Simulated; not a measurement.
**BeFe3: one candidate structure**

Aim: relax BeFe3 from this start, A15 type (Pm-3n, No. 223), and see where it ends.

Method: DFT PBE, scalar-relativistic, plane waves, PAW.

**1. The starting structure**

It takes space group Pm-3n (No. 223, cubic). The conventional cell has a = 4.434 Å, b = 4.434 Å, c = 4.434 Å, α = 90.00°, β = 90.00°, γ = 90.00°. Around Be (site symmetry m-3) lie 12 Fe at 2.48 Å. Fe (site symmetry -4m2) has 2 Fe at 2.22 Å and 4 Be at 2.48 Å as nearest neighbours.

Structure file:

```
Be Fe
1.0
     4.43373    0.00000    0.00000
     0.00000    4.43373    0.00000
     0.00000    0.00000    4.43373
Be Fe
2 6
Direct
  0.00000 0.00000 0.00000
  0.50000 0.50000 0.50000
  0.00000 0.50000 0.25000
  0.00000 0.50000 0.75000
  0.25000 0.00000 0.50000
  0.75000 0.00000 0.50000
  0.50000 0.75000 0.00000
  0.50000 0.25000 0.00000
```

**2. Probe: one point at the start**

The input, input.yaml:

```yaml
crystal:
  lattice:
    - [4.4337319481, 0.0, 0.0]
    - [0.0, 4.4337319481, 0.0]
    - [0.0, 0.0, 4.4337319481]
  atoms:
    - { symbol: Be, position: [0.0, 0.0, 0.0] }
    - { symbol: Be, position: [0.5, 0.5, 0.5] }
    - { symbol: Fe, position: [0.0, 0.5, 0.25], spin: 4.0 }
    - { symbol: Fe, position: [0.0, 0.5, 0.75], spin: 4.0 }
    - { symbol: Fe, position: [0.25, 0.0, 0.5], spin: 4.0 }
    - { symbol: Fe, position: [0.75, 0.0, 0.5], spin: 4.0 }
    - { symbol: Fe, position: [0.5, 0.75, 0.0], spin: 4.0 }
    - { symbol: Fe, position: [0.5, 0.25, 0.0], spin: 4.0 }
basis:
  ecutwfc: 420
kpoints:
  mp_grid: { grid: [4, 4, 4] }
hamiltonian:
  xc: pbe
scf:
  occupations: { method: gaussian, width: 0.1 }
  lower_state_search: "off"
output:
  forces: true
  stress: true
  eigenvalues: true
  populations: true
magnetization:
  spin_polarized: true
```

Started as:

```
$ dft run input.yaml --threads 1 --pin off --max-ram 2560MiB --backend cpu --events-out ev --progress --plain --runs-dir out
```

What it wrote:

```text
[... 41 lines left out ...]
SCF 1 converged in 10 iterations: F = -27068.321812 eV  dr2 = 1.11e-8
SCF converged after 10 iterations
Magnetization: 12.2595 μB (56.1298 up, 43.8702 down)
Absolute magnetization: 13.7097 μB (∫|ρ↑−ρ↓|, with the PAW one-centre terms)
Spin contamination: 0.3372 ħ² per cell (⟨S²⟩ above its minimum at these occupations)
Per-site moments (μB) at R_I (Å): [(-0.15997834598185418, 1.0223942468400549), (-0.15997834598185354, 1.0223942468400549), (2.1073578593296127, 0.914457214295625), (2.1073578593296127, 0.914457214295625), (2.107357859329613, 0.914457214295625), (2.107357859329613, 0.914457214295625), (2.1073578593296154, 0.914457214295625), (2.1073578593296145, 0.914457214295625)]
Free energy (F): -27068.321812 eV
Harris-Foulkes:  -27068.321812 eV  (|F-HF|=4.05e-9)
Internal energy: -27068.299039 eV  (E = F + TS)
E sigma→0 (E₀):  -27068.310426 eV
Entropy (-TS):   -0.022774 eV (-2.847 meV/atom)
Fermi energy:    15.680811 eV
--- Per-component energies (eV) ---
  E_band       = -1491.444538
  E_kinetic    = 2143.939961
  E_local      = -14532.103227  (includes V_loc(G=0)·N_el)
  E_nonlocal   = 1320.121620
  E_hartree    = 6162.426341
  E_xc         = -745.431065
  E_vxc        = -950.525467  (∫ρ·V_xc dr)
  E_paw        = -8317.780734  (= ΣΔE_a)
  E_vpaw       = -1797.750561  (= ΣTr[D̂ρ^β])
  E_aug_tail   = 0.006117  (compensation charges beyond the density's cutoff)
  E_ewald      = -13099.478053
  E_smearing   = -0.022774  (= −TS)
  E_closure    = 0.000000  (closes the sum)
  Σ components = -27068.321812   (vs F -27068.321812, Δ=0.00e0)
--- Forces (eV/Å), atoms counted from 1 ---
  atom   1  Be     0.00000000     0.00000000     0.00000000
  atom   2  Be     0.00000000     0.00000000     0.00000000
  atom   3  Fe     0.00000000     0.00000000     0.00000000
  atom   4  Fe     0.00000000     0.00000000     0.00000000
  atom   5  Fe     0.00000000    -0.00000000     0.00000000
  atom   6  Fe     0.00000000     0.00000000     0.00000000
  atom   7  Fe     0.00000000     0.00000000     0.00000000
  atom   8  Fe     0.00000000    -0.00000000     0.00000000
  max |Σ_I F_I| component: 8.37e-17 eV/Å
--- Stress (GPa, compression-positive) ---
       -5.073490       0.000000       0.000000
        0.000000      -5.073490       0.000000
        0.000000       0.000000      -5.073490
  P = ⅓ Tr σ = -5.0735 GPa (-50.735 kbar)
--- Band table (eV; the first three rows and the last of 20) ---
  k-point 0 ↑: bands = ["-72.2896", "-72.2614", "-72.2614", "-72.1579", "-72.1579", "-72.1579", "-38.6894", "-38.6894", "-38.6356", "-38.3532", "-38.3532", "-38.3532", "-38.2272", "-38.2272", "-38.2272", "-38.2244", "-38.2244", "-38.2244", "-38.1886", "-38.1886", "-38.1886", "-37.9380", "-37.9380", "-37.9380", "7.0162", "11.0258", "11.3674", "11.3674", "11.4404", "11.4404", "11.4404", "11.9409", "11.9815", "11.9815", "11.9815", "12.8337", "12.9627", "12.9627", "12.9627", "13.3274", "13.3274", "13.3274", "13.4379", "13.4379", "14.6387", "14.6387", "14.6387", "15.1768", "15.1768", "15.2554", "15.2554", "15.2554", "15.2570", "15.2570", "15.2570", "17.3518", "17.3518", "17.3518", "17.4345", "17.4345", "18.7707", "21.5489", "21.5489", "21.5489", "24.1793", "24.1793", "24.1793", "24.5181", "24.5181", "24.7714", "27.1529", "27.1529", "27.1529", "29.2676", "29.2676"]
  k-point 1 ↑: bands = ["-72.2828", "-72.2645", "-72.2491", "-72.1742", "-72.1579", "-72.1579", "-38.6858", "-38.6665", "-38.5607", "-38.3499", "-38.3499", "-38.3328", "-38.2444", "-38.2444", "-38.2444", "-38.2192", "-38.2049", "-38.2049", "-38.1942", "-38.1942", "-38.1939", "-38.0474", "-37.9382", "-37.9382", "7.4995", "10.4315", "11.0068", "11.2513", "11.5582", "11.5582", "12.0664", "12.0664", "12.1262", "12.1466", "12.1781", "12.4246", "12.6762", "12.6762", "12.9356", "13.3042", "13.5372", "13.6219", "13.6315", "13.6315", "14.4544", "14.6207", "14.6207", "14.9344", "14.9909", "15.2309", "15.2309", "15.3566", "15.3566", "15.3876", "15.4187", "15.6376", "17.1729", "17.1729", "17.2739", "18.0961", "20.4399", "20.4399", "20.4528", "20.9986", "23.2110", "24.6753", "24.6753", "24.7087", "25.0295", "26.3380", "27.2484", "27.2484", "28.0042", "28.1346", "29.1082"]
  k-point 2 ↑: bands = ["-72.2723", "-72.2723", "-72.2131", "-72.2131", "-72.1578", "-72.1578", "-38.6758", "-38.6758", "-38.3468", "-38.3468", "-38.3104", "-38.3104", "-38.2849", "-38.2849", "-38.2489", "-38.2489", "-38.2065", "-38.2065", "-38.2061", "-38.2061", "-38.1915", "-38.1915", "-37.9383", "-37.9383", "8.8350", "8.8350", "10.9262", "10.9262", "11.7969", "11.7969", "11.8691", "11.8691", "12.1695", "12.1695", "13.0542", "13.0542", "13.1542", "13.1542", "13.1595", "13.1595", "13.2546", "13.2546", "13.4294", "13.4294", "14.3130", "14.3130", "14.6217", "14.6217", "14.8369", "14.8369", "15.2064", "15.2064", "15.4622", "15.4622", "15.9756", "15.9756", "16.5971", "16.5971", "17.5367", "17.5367", "19.7013", "19.7013", "20.8367", "20.8367", "25.0068", "25.0068", "25.2353", "25.2353", "26.1171", "26.1171", "26.4068", "26.4068", "27.3533", "27.3533", "29.4929"]
  k-point 9 ↓: bands = ["-69.6879", "-69.6879", "-69.6879", "-69.6879", "-69.6879", "-69.6879", "-35.9158", "-35.9158", "-35.9158", "-35.9158", "-35.9158", "-35.9158", "-35.8369", "-35.8369", "-35.7438", "-35.7438", "-35.7438", "-35.7438", "-35.7438", "-35.7438", "-35.7134", "-35.7134", "-35.7134", "-35.7134", "11.2665", "11.2665", "11.9969", "11.9969", "11.9969", "11.9969", "11.9969", "11.9969", "14.5297", "14.5297", "14.5297", "14.5297", "14.5297", "14.5297", "15.2137", "15.2137", "15.2137", "15.2137", "15.2137", "15.2137", "15.6150", "15.6150", "15.6150", "15.6150", "16.9981", "16.9981", "16.9981", "16.9981", "16.9981", "16.9981", "17.8396", "17.8396", "17.8396", "17.8396", "17.8396", "17.8396", "18.4055", "18.4055", "26.6420", "26.6420", "26.6420", "26.6420", "26.6420", "26.6420", "29.4883", "29.4883", "29.5571", "29.5571", "29.5571", "29.5571", "31.1903"]
--- Löwdin populations: 8 sites ---
  site symbol       q [e]    m [muB]
     0     Be      0.9326    -0.0884
     1     Be      0.9326    -0.0884
     2     Fe     15.9654     2.1815
     3     Fe     15.9654     2.1815
     4     Fe     15.9654     2.1815
     5     Fe     15.9654     2.1815
     6     Fe     15.9654     2.1815
     7     Fe     15.9654     2.1815
  spilling = 0.023427 (of n_electrons = 100.000000)
```

It took 13 s on 1 thread of Arm Neoverse V1, shared host; peak memory 0.41 GiB.

Per atom:

```
atom  moment in the atom's sphere (μB)  Löwdin electrons
 Be1                             -0.16              0.93
 Be2                             -0.16              0.93
 Fe3                              2.11             15.97
 Fe4                              2.11             15.97
 Fe5                              2.11             15.97
 Fe6                              2.11             15.97
 Fe7                              2.11             15.97
 Fe8                              2.11             15.97
```

The Löwdin counts miss 2.34 of the 100 electrons, which the atomic orbitals do not span, so they are no charges.

Read-out: pressure -5.1 GPa, largest force 0.00 eV/Å, gap on this mesh none (metal). With stress or forces this large, a rough relaxation on a coarse mesh goes ahead of the careful one.

(Part 1 of 4 ends here.)
